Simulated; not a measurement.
# Si (ordered beta-tin type): the structure under pressure, part 4 of 4

Aim: for Si (ordered beta-tin type), follow the structure under pressure.

DFT PBEsol, scalar-relativistic, plane waves, PAW. Earlier steps stand in the parts before.

**5. Cell and atoms relaxed at 16 GPa**

It takes the final geometry of step 4.

input.yaml

```yaml
crystal:
  lattice:
    - [-2.330213412, 2.330213412, 1.2685929949]
    - [2.330213412, -2.330213412, 1.2685929949]
    - [2.330213412, 2.330213412, -1.2685929949]
  atoms:
    - { symbol: Si, position: [0.0, 0.0, 0.0] }
    - { symbol: Si, position: [0.75, 0.25, 0.5] }
scf:
  occupations: { method: gaussian, width: 0.1 }
output:
  forces: true
  stress: true
  eigenvalues: true
  write_density: true
  write_potential: true
  elf: true
  volumetric_format: npy
hamiltonian:
  xc: pbesol
basis:
  ecutwfc: 500
kpoints:
  mp_grid: { grid: [18, 18, 18] }
relax:
  f_tol: 0.003
  max_steps: 60
  cell: { stress_tol: 0.02, p_target: 16 }
```

Run with:

```console
$ dft run input.yaml --threads 1 --pin off --max-ram 2867MiB --backend cpu --events-out ev --progress --plain --runs-dir out
```

Log:

```text
Engine: dft, x86_64-unknown-linux-gnu
Pseudopotentials: kind: paw
Pseudopotential: Si, paw, valence charge 4, recommended cutoff 420 eV (normal), Si.paw
Functional definition: PBEsol
  exchange = pbesol_x
  correlation = pbesol_c
Crystal: 2 atoms, lattice volume = 27.553 Å³
Basis set: ecut = 500 eV, 725 PW (Γ), exchange–correlation on 54×54×54 points (8 copies of the dense FFT grid, shifted against one another)
Bands: 8, of which v1, the nominal top of the filled ones, is band 4 counted from 1 (3 counted from 0)
Symmetry: 16 space group operations
Space group: I41/amd (ITA 141), of the structure as read, at distance tolerance 3.0e-5 Å
k-points: 480 of 5832
Non-local potential: Si, projectors of the file, l = 0: 2, l = 1: 2, l = 2: 2
PAW form: soft (Blöchl's): semilocal exchange-correlation on the pseudo side does not see the compensation charge
PAW frozen core: Si, regenerated for the run's functional, and the local potential with it (the file was generated under x = pbe(κ = 0.804, μ = 0.2195149727645171), c = pbe(β = 0.06672455060314922))
PAW one-centre angular grid: Si, 110 points (default); XC on 64 Gauss nodes
Initial density: superposition of atomic densities (neutral atoms: chi_scale 0, normalization atom), corrected by the library's trained network
Initial wavefunctions: pseudopotential atomic-orbital guess
Functional: x = pbesol(κ = 0.804, μ = 0.12345679012345678), c = pbesol(β = 0.046)
SCF iter   1: F=—  HF=-1242.530998 eV  |F-HF|=—  |Δ(HF+E_count)|=         —  Δρ=1.94e-3  dr2=3.62e-4  ethr=1.77e-3  ⟨swp⟩=5.1  Hψ=31324  notcnv=0
preconditioner: auto → none  [metal: Δε(μ)=0.003 eV  Ē_g=10.774 eV  σ=0.100 eV  W_gap=0.02  n_scr=4 (ndim 8)  ℏωp=20.0 eV  f_vac=0.000  D(μ)=0.80/eV (n_scr^D=4)  sad-step TF]
SCF iter   2: F=—  HF=-1242.531107 eV  |F-HF|=—  |Δ(HF+E_count)|=   1.09e-4  Δρ=1.11e-3  dr2=1.24e-4  ethr=4.53e-6  ⟨swp⟩=1.9  Hψ=8237  notcnv=0
SCF iter   3: F=—  HF=-1242.531144 eV  |F-HF|=—  |Δ(HF+E_count)|=   3.70e-5  Δρ=5.98e-5  dr2=5.89e-7  ethr=1.55e-6  ⟨swp⟩=1.0  Hψ=3759  notcnv=0
SCF iter   4: F=—  HF=-1242.531144 eV  |F-HF|=—  |Δ(HF+E_count)|=   1.78e-7  Δρ=9.53e-6  dr2=1.01e-8  ethr=7.36e-9  ⟨swp⟩=2.1  Hψ=5676  notcnv=0
iter 5 did not close the SCF: its close was put off for the readings that it lacked (scf_convergence_deferred on its scf_iter line)
SCF iter   5: F=-1242.531144 eV  HF=-1242.531144 eV  |F-HF|=2.39e-11  |Δ(HF+E_count)|=   5.39e-9  Δρ=9.56e-7  dr2=1.31e-10  ethr=1.26e-10  ⟨swp⟩=2.2  Hψ=5553  notcnv=0
SCF iter   6: F=-1242.531144 eV  HF=-1242.531144 eV  |F-HF|=0.00e0  |Δ(HF+E_count)|=  3.27e-11  Δρ=8.71e-8  dr2=1.26e-12  ethr=1.64e-12  ⟨swp⟩=3.7  Hψ=16752  notcnv=0
SCF 1 converged in 6 iterations: F = -1242.531144 eV  dr2 = 1.26e-12
relax step   1: F+E_penalty+E_count = -1242.53114396 eV  Δ(F+E_penalty+E_count) = +0.000e0 eV  max|allowed force component| = 0.000e0 eV/Å  Δτ_max = 0.0000 Å  P = +12.006 GPa  Ω = 27.553 Å³  (6 SCF iters, accepted)
Crystal: 2 atoms, lattice volume = 26.994 Å³
Basis set: ecut = 500 eV, 681 PW (Γ), exchange–correlation on 54×54×54 points (8 copies of the dense FFT grid, shifted against one another)
Initial density: handed on by an earlier stage of this run
Initial wavefunctions: those handed on with the density
iter 1 solved again at ethr=1.19e-6 eV; its pass at ethr=3.10e-3 eV (dr2=9.56e-5 eV) is discarded
SCF iter   1: F=—  HF=-1242.483211 eV  |F-HF|=—  |Δ(HF+E_count)|=         —  Δρ=7.59e-4  dr2=9.82e-5  ethr=1.19e-6  ⟨swp⟩=2.3  Hψ=33508  notcnv=0
preconditioner: auto → none  [metal: Δε(μ)=0.017 eV  Ē_g=10.917 eV  σ=0.100 eV  W_gap=0.10  n_scr=4 (ndim 8)  ℏωp=20.2 eV  f_vac=0.000  D(μ)=0.79/eV (n_scr^D=4)]
SCF iter   2: F=—  HF=-1242.483157 eV  |F-HF|=—  |Δ(HF+E_count)|=   5.41e-5  Δρ=3.58e-4  dr2=2.14e-5  ethr=1.19e-6  ⟨swp⟩=1.0  Hψ=3840  notcnv=0
SCF iter   3: F=-1242.483142 eV  HF=-1242.483142 eV  |F-HF|=9.01e-9  |Δ(HF+E_count)|=   1.51e-5  Δρ=1.03e-5  dr2=9.95e-9  ethr=2.50e-9  ⟨swp⟩=7.3  Hψ=24829  notcnv=0
SCF 2 converged in 3 iterations: F = -1242.483142 eV  dr2 = 9.95e-9
relax step   2: F+E_penalty+E_count = -1242.48314225 eV  Δ(F+E_penalty+E_count) = +4.800e-2 eV  max|allowed force component| = 6.939e-18 eV/Å  Δτ_max = 0.0000 Å  P = +15.544 GPa  Ω = 26.994 Å³  energy of the carried Pulay correction = +7.183e-6 eV  (3 SCF iters, dr2 threshold 2.00e-7 eV, accepted)
Crystal: 2 atoms, lattice volume = 26.924 Å³
iter 1 solved again at ethr=2.37e-8 eV; its pass at ethr=3.10e-3 eV (dr2=1.90e-6 eV) is discarded
SCF iter   1: F=—  HF=-1242.476254 eV  |F-HF|=—  |Δ(HF+E_count)|=         —  Δρ=1.08e-4  dr2=1.97e-6  ethr=2.37e-8  ⟨swp⟩=2.4  Hψ=32246  notcnv=0
preconditioner: auto → none  [metal: Δε(μ)=0.019 eV  Ē_g=10.935 eV  σ=0.100 eV  W_gap=0.10  n_scr=4 (ndim 8)  ℏωp=20.2 eV  f_vac=0.000  D(μ)=0.79/eV (n_scr^D=4)]
SCF iter   2: F=—  HF=-1242.476253 eV  |F-HF|=—  |Δ(HF+E_count)|=   1.06e-6  Δρ=5.08e-5  dr2=4.20e-7  ethr=2.37e-8  ⟨swp⟩=1.0  Hψ=3840  notcnv=0
SCF iter   3: F=-1242.476252 eV  HF=-1242.476252 eV  |F-HF|=2.41e-10  |Δ(HF+E_count)|=   2.61e-7  Δρ=1.71e-6  dr2=2.78e-10  ethr=2.50e-9  ⟨swp⟩=7.8  Hψ=22375  notcnv=0
SCF 3 converged in 3 iterations: F = -1242.476252 eV  dr2 = 2.78e-10
relax step   3: F+E_penalty+E_count = -1242.47625234 eV  Δ(F+E_penalty+E_count) = +6.890e-3 eV  max|allowed force component| = 1.735e-18 eV/Å  Δτ_max = 0.0000 Å  P = +16.014 GPa  Ω = 26.924 Å³  energy of the carried Pulay correction = +8.095e-6 eV  (3 SCF iters, dr2 threshold 2.00e-7 eV, accepted)
Crystal: 2 atoms, lattice volume = 26.925 Å³
iter 1 solved again at ethr=8.18e-10 eV; its pass at ethr=3.10e-3 eV (dr2=6.54e-8 eV) is discarded
SCF iter   1: F=—  HF=-1242.476387 eV  |F-HF|=—  |Δ(HF+E_count)|=         —  Δρ=1.63e-5  dr2=7.25e-8  ethr=8.18e-10  ⟨swp⟩=2.1  Hψ=31747  notcnv=0
preconditioner: auto → none  [metal: Δε(μ)=0.016 eV  Ē_g=10.934 eV  σ=0.100 eV  W_gap=0.09  n_scr=4 (ndim 8)  ℏωp=20.2 eV  f_vac=0.000  D(μ)=0.79/eV (n_scr^D=4)]
SCF iter   2: F=—  HF=-1242.476387 eV  |F-HF|=—  |Δ(HF+E_count)|=   1.02e-7  Δρ=5.56e-6  dr2=8.02e-9  ethr=8.18e-10  ⟨swp⟩=1.0  Hψ=3870  notcnv=0
SCF iter   3: F=-1242.476387 eV  HF=-1242.476387 eV  |F-HF|=3.18e-12  |Δ(HF+E_count)|=   3.08e-9  Δρ=3.00e-7  dr2=7.77e-12  ethr=4.88e-11  ⟨swp⟩=6.1  Hψ=15546  notcnv=0
SCF 4 converged in 3 iterations: F = -1242.476387 eV  dr2 = 7.77e-12
relax step   4: F+E_penalty+E_count = -1242.47638689 eV  Δ(F+E_penalty+E_count) = -1.346e-4 eV  max|allowed force component| = 6.939e-18 eV/Å  Δτ_max = 0.0000 Å  P = +16.006 GPa  Ω = 26.925 Å³  energy of the carried Pulay correction = +8.079e-6 eV  (3 SCF iters, dr2 threshold 3.90e-9 eV, accepted)
Initial wavefunctions: pseudopotential atomic-orbital guess (no wavefunctions were taken with the density)
iter 1 solved again at ethr=2.93e-9 eV; its pass at ethr=3.10e-3 eV (dr2=2.34e-7 eV) is discarded
SCF iter   1: F=—  HF=-1242.476377 eV  |F-HF|=—  |Δ(HF+E_count)|=         —  Δρ=5.23e-6  dr2=5.54e-10  ethr=2.93e-9  ⟨swp⟩=3.3  Hψ=43604  notcnv=0
SCF iter   2: F=—  HF=-1242.476376 eV  |F-HF|=—  |Δ(HF+E_count)|=   1.17e-7  Δρ=2.64e-6  dr2=1.42e-10  ethr=6.92e-12  ⟨swp⟩=2.2  Hψ=5225  notcnv=0
SCF iter   3: F=-1242.476376 eV  HF=-1242.476376 eV  |F-HF|=4.55e-13  |Δ(HF+E_count)|=  6.58e-10  Δρ=2.61e-8  dr2=1.19e-13  ethr=1.00e-12  ⟨swp⟩=3.1  Hψ=15720  notcnv=0
SCF 5 converged in 3 iterations: F = -1242.476376 eV  dr2 = 1.19e-13
relax step   5: F+E_penalty+E_count = -1242.47637646 eV  Δ(F+E_penalty+E_count) = +1.043e-5 eV  max|allowed force component| = 1.735e-18 eV/Å  Δτ_max = 0.0000 Å  P = +16.007 GPa  Ω = 26.925 Å³  stress off target by 1.61e-2 GPa  SCF on the basis re-selected at this cell (its energy is not comparable with the rows above)  (3 SCF iters)
basis re-selected at this cell: Δ(F+E_penalty+E_count) = +1.043e-5 eV, ΔP = +0.001 GPa vs the last step (what re-selecting the basis moved, of the pressure what is left beyond the Pulay correction that the steps carried, after the strain that the cell walked since its last selection, with what the two solves' SCF thresholds leave and, on support functions, any second-order correction that the steps lacked; it is no measure of the basis error at this ecutwfc). This SCF's stress stands 1.61e-2 GPa from its target on what of the cell is left free (relax.cell.stress_tol is 2.00e-2 GPa) and its largest allowed force component is 1.73e-18 eV/Å (relax.f_tol is 3.00e-3 eV/Å): within both
SCF converged after 3 iterations
Free energy (F): -1242.476376 eV
Harris-Foulkes:  -1242.476376 eV  (|F-HF|=4.55e-13)
Internal energy: -1242.472442 eV  (E = F + TS)
E sigma→0 (E₀):  -1242.474409 eV
Entropy (-TS):   -0.003934 eV (-1.967 meV/atom)
Fermi energy:    11.326268 eV
--- Per-component energies (eV) ---
  E_band       = 43.681961
  E_kinetic    = 87.223642
  E_local      = 3.520469  (includes V_loc(G=0)·N_el)
  E_nonlocal   = 52.417684
  E_hartree    = 1.816855
  E_xc         = -113.084721
  E_vxc        = -98.456900  (∫ρ·V_xc dr)
  E_paw        = -997.609847  (= ΣΔE_a)
  E_vpaw       = -4.656656  (= ΣTr[D̂ρ^β])
  E_aug_tail   = 0.000009  (compensation charges beyond the density's cutoff)
  E_ewald      = -276.819656
  E_core_change = 0.063121  (= ΣΔE_core)
  E_smearing   = -0.003934  (= −TS)
  E_closure    = 0.000000  (closes the sum)
  Σ components = -1242.476376   (vs F -1242.476376, Δ=0.00e0)
--- Forces (eV/Å), atoms counted from 1 ---
  atom   1  Si     0.00000000     0.00000000     0.00000000
  atom   2  Si     0.00000000     0.00000000     0.00000000
  max |Σ_I F_I| component: 1.73e-17 eV/Å
--- Stress (GPa, compression-positive) ---
       16.002267       0.000000      -0.000000
        0.000000      16.002267       0.000000
        0.000000       0.000000      16.016139
  P = ⅓ Tr σ = 16.0069 GPa (160.069 kbar)
--- Band table (eV; the first three rows and the last of 480) ---
  k-point 0: bands = ["-3.5362", "8.4892", "8.4892", "9.5066", "12.2601", "19.3203", "21.1405", "21.1405"]
  k-point 1: bands = ["-3.4946", "7.7598", "8.5265", "10.0249", "12.5751", "18.7488", "20.6409", "21.6772"]
  k-point 2: bands = ["-3.3698", "6.6362", "8.6386", "10.5605", "13.4733", "17.7461", "19.8139", "21.9635"]
  k-point 479: bands = ["2.5367", "2.5367", "3.6903", "3.6903", "17.9029", "17.9029", "25.8057", "25.8057"]
--- Relaxed structure (4 steps of the walk, 4 accepted, 1 SCFs on fresh bases) ---
  F+E_penalty+E_count = -1242.47637646 eV   max|allowed force component| = 1.735e-18 eV/Å   (the final SCF, on the basis selected at the relaxed cell)
  cell:  # Å, volume = 26.9252 Å³
    - [-2.3132035639483775, 2.3132035639483775, 1.2579707039877508]
    - [2.3132035639483775, -2.3132035639483775, 1.2579707039877508]
    - [2.3132035639483775, 2.3132035639483775, -1.2579707039877508]
  atoms:
    - { symbol: Si, position: [1.033129591515734e-35, -3.1478167241495016e-36, 7.183479191007838e-36] }
    - { symbol: Si, position: [0.75, 0.25, 0.5] }
```

Run time: 46 s. Hardware: 1 thread of Intel Xeon at 2.30GHz, shared host; peak memory 0.52 GiB.

The steps of the relaxation:

```csv
step,E - E(step 1) (eV/cell),largest force component (eV/Å),pressure (GPa),volume (Å³)
1,0.0000,0.0000,12.01,27.55
2,0.0480,0.0000,15.54,26.99
3,0.0549,0.0000,16.01,26.92
4,0.0548,0.0000,16.01,26.93
5,0.0548,0.0000,16.01,26.93
```

Step 1 is the start. Step 5 repeats the geometry before it on a plane-wave basis chosen anew for that cell, so its energy need not be comparable with the rows above.

Lengths and angles in the start's conventional setting:

«Before» is this run's own start.

|  | before | after | change |
| --- | --- | --- | --- |
| a (Å) | 4.660 | 4.626 | -0.7 % |
| b (Å) | 4.660 | 4.626 | -0.7 % |
| c (Å) | 2.537 | 2.516 | -0.8 % |
| volume (Å³/atom) | 13.78 | 13.46 | -2.3 % |
| shortest distance (Å) | 2.415 | 2.397 | -0.7 % |
| space group (0.01 Å) | I4_1/amd | I4_1/amd | same |

The run keeps the 16 symmetry operations of the start, so it could not have lowered the symmetry.

Axes a, b and c in the maps are those of this run's conventional cell (a, b, c = 4.626, 4.626, 2.516 Å).

Density in a lattice plane of the grid's cell (edges 4.63 and 2.52 Å, at 0.000 of the third edge), which holds Si.

Ten even steps from ' ' (0.05 e/Å³) to '@' (0.50 e/Å³):
```
..::++%%@@@@@@@@@@%%**==--==**%%@@@@@@@@@@%%++::
++++##%%@@@@@@@@@@##==..  ..==##@@@@@@@@@@%%##++
##%%%%########%%%%**--..  ..--**%%%%########%%%%
######**++++++**##**++------++**##**++++++**####
####**++========++**##########**++========++**##
####**++==------==++##%%%%%%##++==------==++**##
######**++==----==++**######**++==----==++**####
++++******++====++++**######**++++====++******++
..::==**####******####%%%%%%####******####**==::
    --##@@@@%%%%%%%%%%######%%%%%%%%%%@@@@##--  
```
Columns run along the first of these edges and rows up along the second, over one cell in 24 and 10 even steps from the bottom left corner. Atoms in the plane (fractional): Si at (0.00, 0.00), Si at (0.50, 0.75).

ELF in the same plane.

Ten even steps from ' ' (0.28) to '@' (0.87):
```
..  ..**@@@@@@@@@@**::      ::**@@@@@@@@@@**..  
..::==##@@@@@@@@%%++....--....++%%@@@@@@@@##==::
++****######%%%%##--  ..--..  --##%%%%######****
####**++++==++++++--          --++++++==++++**##
####**==::....::======------======::....::==**##
####**==::    ..::==**######**==::..    ::==**##
++++++==--..  ..::==**######**==::..  ..--==++++
....::--====------++**######**++------====--::..
..    --**####******##########******####**--    
++::  ==%%@@@@@@%%##**==--==**##%%@@@@@@%%==  ::
```
Columns run along the first of these edges and rows up along the second, over one cell in 24 and 10 even steps from the bottom left corner. Atoms in the plane (fractional): Si at (0.00, 0.00), Si at (0.50, 0.75).

Both are smooth fields of the valence electrons: close to the nuclei they are not physical.

Outside the cores ELF peaks at 0.87 on the Si–Si line, 1.2 Å from Si.

**6. Results**

What follows sums up all 4 parts.

| step | volume (Å³/atom) | pressure (GPa) | energy above the lowest (meV/atom) | gap on the mesh (eV) | time |
| --- | --- | --- | --- | --- | --- |
| 2 | 14.54 | 4.0 | 0.0 | 0.00 | 45 s |
| 3 | 14.13 | 8.0 | 15.1 | 0.00 | 49 s |
| 4 | 13.78 | 12.0 | 37.2 | 0.00 | 40 s |
| 5 | 13.46 | 16.0 | 64.5 | 0.00 | 46 s |

What this shows: From 4 to 16 GPa the volume falls by 7.4 %; both ends are metals on the mesh. The space group stays I4_1/amd, which the runs' symmetry holds.
